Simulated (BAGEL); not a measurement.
# CH5BClP (SMILES CB(P)Cl): HF/cc-pVDZ (density fitting with qzvpp-jkfit)

Aim: the vertical ionisation energy of CH5BClP at HF/cc-pVDZ (density fitting with qzvpp-jkfit), from 2 runs. 

The results are computed with BAGEL 1.2.2.

2 further runs of the same task are left out: 2 set aside as unsound or not needed.

### 1 The structure to begin with

CH5BClP has 9 atoms, charge 0, and is taken as a singlet. SMILES: `CB(P)Cl`. Geometry: relaxed at GFN2-xTB. This is one conformer, not always the lowest.

Bond lengths: C1–B2 1.579 Å, B2–P3 1.903 Å, B2–Cl4 1.712 Å, C1–H5 1.091 Å, C1–H6 1.089 Å, C1–H7 1.087 Å, P3–H8 1.382 Å, P3–H9 1.381 Å. Some angles: C1–B2–P3 121.7°, C1–B2–Cl4 120.2°, P3–B2–Cl4 117.6°, B2–C1–H5 109.3°, B2–C1–H6 112.5°, B2–C1–H7 113.4°, B2–P3–H8 98.4°, B2–P3–H9 98.6°, H5–C1–H6 105.8°, H5–C1–H7 107.2°.

### 2 A single-point energy at HF/cc-pVDZ (density fitting with qzvpp-jkfit)

calc.json reads:

```json
{ "bagel" : [

{
  "title" : "molecule",
  "basis" : "cc-pvdz.json",
  "df_basis" : "qzvpp-jkfit",
  "angstrom" : true,
  "geometry" : [
    { "atom" : "C", "xyz" : [   -0.104010,    1.173610,   -0.518770 ] },
    { "atom" : "B", "xyz" : [   -0.220220,   -0.393650,   -0.369930 ] },
    { "atom" : "P", "xyz" : [    0.906160,   -1.373220,    0.810870 ] },
    { "atom" : "Cl", "xyz" : [   -1.229290,   -1.287310,   -1.425480 ] },
    { "atom" : "H", "xyz" : [    0.849320,    1.422560,   -0.988050 ] },
    { "atom" : "H", "xyz" : [   -0.103370,    1.684690,    0.442660 ] },
    { "atom" : "H", "xyz" : [   -0.887940,    1.609040,   -1.133070 ] },
    { "atom" : "H", "xyz" : [   -0.025350,   -2.287020,    1.266340 ] },
    { "atom" : "H", "xyz" : [    0.814710,   -0.548720,    1.915420 ] }
  ]
},
{
  "title" : "hf"
},
{
  "title" : "print",
  "file" : "orbitals.molden",
  "orbitals" : true
}

]}
```

The basis set cc-pVDZ is read from a file made from the Basis Set Exchange's data (not shown).

The run is started by

```console
$ BAGEL_NUM_THREADS=1 BAGEL calc.json > calc.out
```

Log:

```text
* using 1 threads per process

  ===============================================================
  ===============================================================

  *** Geometry ***

  { "atom" : "C", "xyz" : [     -0.196550,      2.217801,     -0.980333 ] },
  { "atom" : "B", "xyz" : [     -0.416155,     -0.743891,     -0.699066 ] },
  { "atom" : "P", "xyz" : [      1.712394,     -2.595010,      1.532322 ] },
  { "atom" : "Cl", "xyz" : [     -2.323021,     -2.432663,     -2.693767 ] },
  { "atom" : "H", "xyz" : [      1.604982,      2.688249,     -1.867144 ] },
  { "atom" : "H", "xyz" : [     -0.195341,      3.183603,      0.836506 ] },
  { "atom" : "H", "xyz" : [     -1.677963,      3.040645,     -2.141192 ] },
  { "atom" : "H", "xyz" : [     -0.047905,     -4.321841,      2.393036 ] },
  { "atom" : "H", "xyz" : [      1.539579,     -1.036931,      3.619619 ] },

  Number of auxiliary basis functions:      496

  Since a DF basis is specified, we compute 2- and 3-index integrals:
    o Being stored without compression. Storage requirement is 0.031 GB

  Number of basis functions:       89
  Number of electrons      :       48

    * METHOD: MOLECULE                             0.26

  *** RHF ***

  === Nuclear Repulsion ===
   185.1917277719

      * DIIS with orbital gradients will be used.

  === RHF iteration (cc-pvdz.json) ===
      0       -865.61609346          0.01256661           0.09
      1       -865.73599620          0.00518728           0.09
      2       -865.75372048          0.00142911           0.09
      3       -865.75575044          0.00027471           0.09
      4       -865.75583151          0.00009551           0.09
      5       -865.75584611          0.00002932           0.09
      6       -865.75584785          0.00001052           0.09
      7       -865.75584809          0.00000414           0.09
      8       -865.75584813          0.00000122           0.09
      9       -865.75584814          0.00000042           0.09
     10       -865.75584814          0.00000017           0.09
     11       -865.75584814          0.00000005           0.08
     12       -865.75584814          0.00000002           0.08
     13       -865.75584814          0.00000001           0.08
    * SCF iteration converged.

    * Permanent dipole moment:
           (    0.067825,    -0.484616,    -0.280996) a.u.

    * METHOD: HF                                   1.42

    * METHOD: PRINT                                0.01

  ===============================================================
```

Wall time 1.9 s (1 thread of Arm Neoverse V2, shared host); peak memory 0.13 GiB.

### 3 The doublet cation, same level

hf.json reads:

```json
{ "bagel": [

{
  "title": "molecule",
  "basis": "cc-pvdz.json",
  "df_basis": "qzvpp-jkfit",
  "angstrom": true,
  "geometry": [
    { "atom": "C", "xyz": [   -0.104010,    1.173610,   -0.518770 ] },
    { "atom": "B", "xyz": [   -0.220220,   -0.393650,   -0.369930 ] },
    { "atom": "P", "xyz": [    0.906160,   -1.373220,    0.810870 ] },
    { "atom": "Cl", "xyz": [   -1.229290,   -1.287310,   -1.425480 ] },
    { "atom": "H", "xyz": [    0.849320,    1.422560,   -0.988050 ] },
    { "atom": "H", "xyz": [   -0.103370,    1.684690,    0.442660 ] },
    { "atom": "H", "xyz": [   -0.887940,    1.609040,   -1.133070 ] },
    { "atom": "H", "xyz": [   -0.025350,   -2.287020,    1.266340 ] },
    { "atom": "H", "xyz": [    0.814710,   -0.548720,    1.915420 ] }
  ]
},
{
  "title": "uhf",
  "charge": 1,
  "nopen": 1
},
{
  "title": "print",
  "file": "orbitals.molden",
  "orbitals": true
}

]}
```

The basis set cc-pVDZ is read from a file made from the Basis Set Exchange's data (not shown).

The run is started by

```console
$ BAGEL_NUM_THREADS=1 BAGEL hf.json > hf.out
```

Log:

```text
* using 1 threads per process

  ===============================================================
  ===============================================================

  *** Geometry ***

  { "atom" : "C", "xyz" : [     -0.196550,      2.217801,     -0.980333 ] },
  { "atom" : "B", "xyz" : [     -0.416155,     -0.743891,     -0.699066 ] },
  { "atom" : "P", "xyz" : [      1.712394,     -2.595010,      1.532322 ] },
  { "atom" : "Cl", "xyz" : [     -2.323021,     -2.432663,     -2.693767 ] },
  { "atom" : "H", "xyz" : [      1.604982,      2.688249,     -1.867144 ] },
  { "atom" : "H", "xyz" : [     -0.195341,      3.183603,      0.836506 ] },
  { "atom" : "H", "xyz" : [     -1.677963,      3.040645,     -2.141192 ] },
  { "atom" : "H", "xyz" : [     -0.047905,     -4.321841,      2.393036 ] },
  { "atom" : "H", "xyz" : [      1.539579,     -1.036931,      3.619619 ] },

  Number of auxiliary basis functions:      496

  Since a DF basis is specified, we compute 2- and 3-index integrals:
    o Being stored without compression. Storage requirement is 0.031 GB

  Number of basis functions:       89
  Number of electrons      :       48

    * METHOD: MOLECULE                             0.25

  *** Open-shell HF ***

  === Nuclear Repulsion ===
   185.1917277719

      * DIIS with orbital gradients will be used.

  === UHF iteration (cc-pvdz.json) ===
      0       -865.24889558          0.02697592           0.18
      1       -865.40606020          0.01127918           0.18
      2       -865.42964695          0.00472445           0.18
      3       -865.43403594          0.00114178           0.18
      4       -865.43488405          0.00030626           0.18
      5       -865.43496734          0.00015590           0.17
      6       -865.43499987          0.00006028           0.17
      7       -865.43500705          0.00004016           0.18
      8       -865.43501157          0.00002578           0.17
      9       -865.43501381          0.00001513           0.18
     10       -865.43501446          0.00000655           0.18
     11       -865.43501455          0.00000237           0.18
     12       -865.43501456          0.00000112           0.18
     13       -865.43501457          0.00000048           0.18
     14       -865.43501457          0.00000024           0.17
     15       -865.43501457          0.00000013           0.18
     16       -865.43501457          0.00000009           0.17
     17       -865.43501457          0.00000005           0.18
     18       -865.43501457          0.00000004           0.18
     19       -865.43501457          0.00000002           0.18
     20       -865.43501457          0.00000001           0.17
    * SCF iteration converged.

    * S^2 (UHF) is 0.7637

    * Permanent dipole moment:
           (   -1.396122,     0.252961,    -1.649651) a.u.

    * METHOD: UHF                                  3.89

    * METHOD: PRINT                                0.01

  ===============================================================
```

Wall time 4.5 s (1 thread of Arm Neoverse V2, shared host); peak memory 0.13 GiB.

### 4 What came out

At HF/cc-pVDZ (density fitting with qzvpp-jkfit):

| quantity | value |
| --- | --- |
| singlet CH5BClP: total energy | -865.75585 Eh |
| singlet CH5BClP: dipole moment | 1.43 D |
| singlet CH5BClP: HOMO energy | -9.92 eV |
| singlet CH5BClP: LUMO energy | 2.59 eV |
| singlet CH5BClP: HOMO–LUMO gap | 12.51 eV |
| doublet cation: total energy | -865.43501 Eh |
| doublet cation: ⟨S²⟩ | 0.764 |
| vertical ionisation energy (to the doublet cation) | 8.730 eV |

**Reading.** Removing an electron at fixed nuclei costs 8.73 eV (842 kJ/mol). The negative HOMO energy of the first species, 9.92 eV, lies 1.19 eV above that difference.
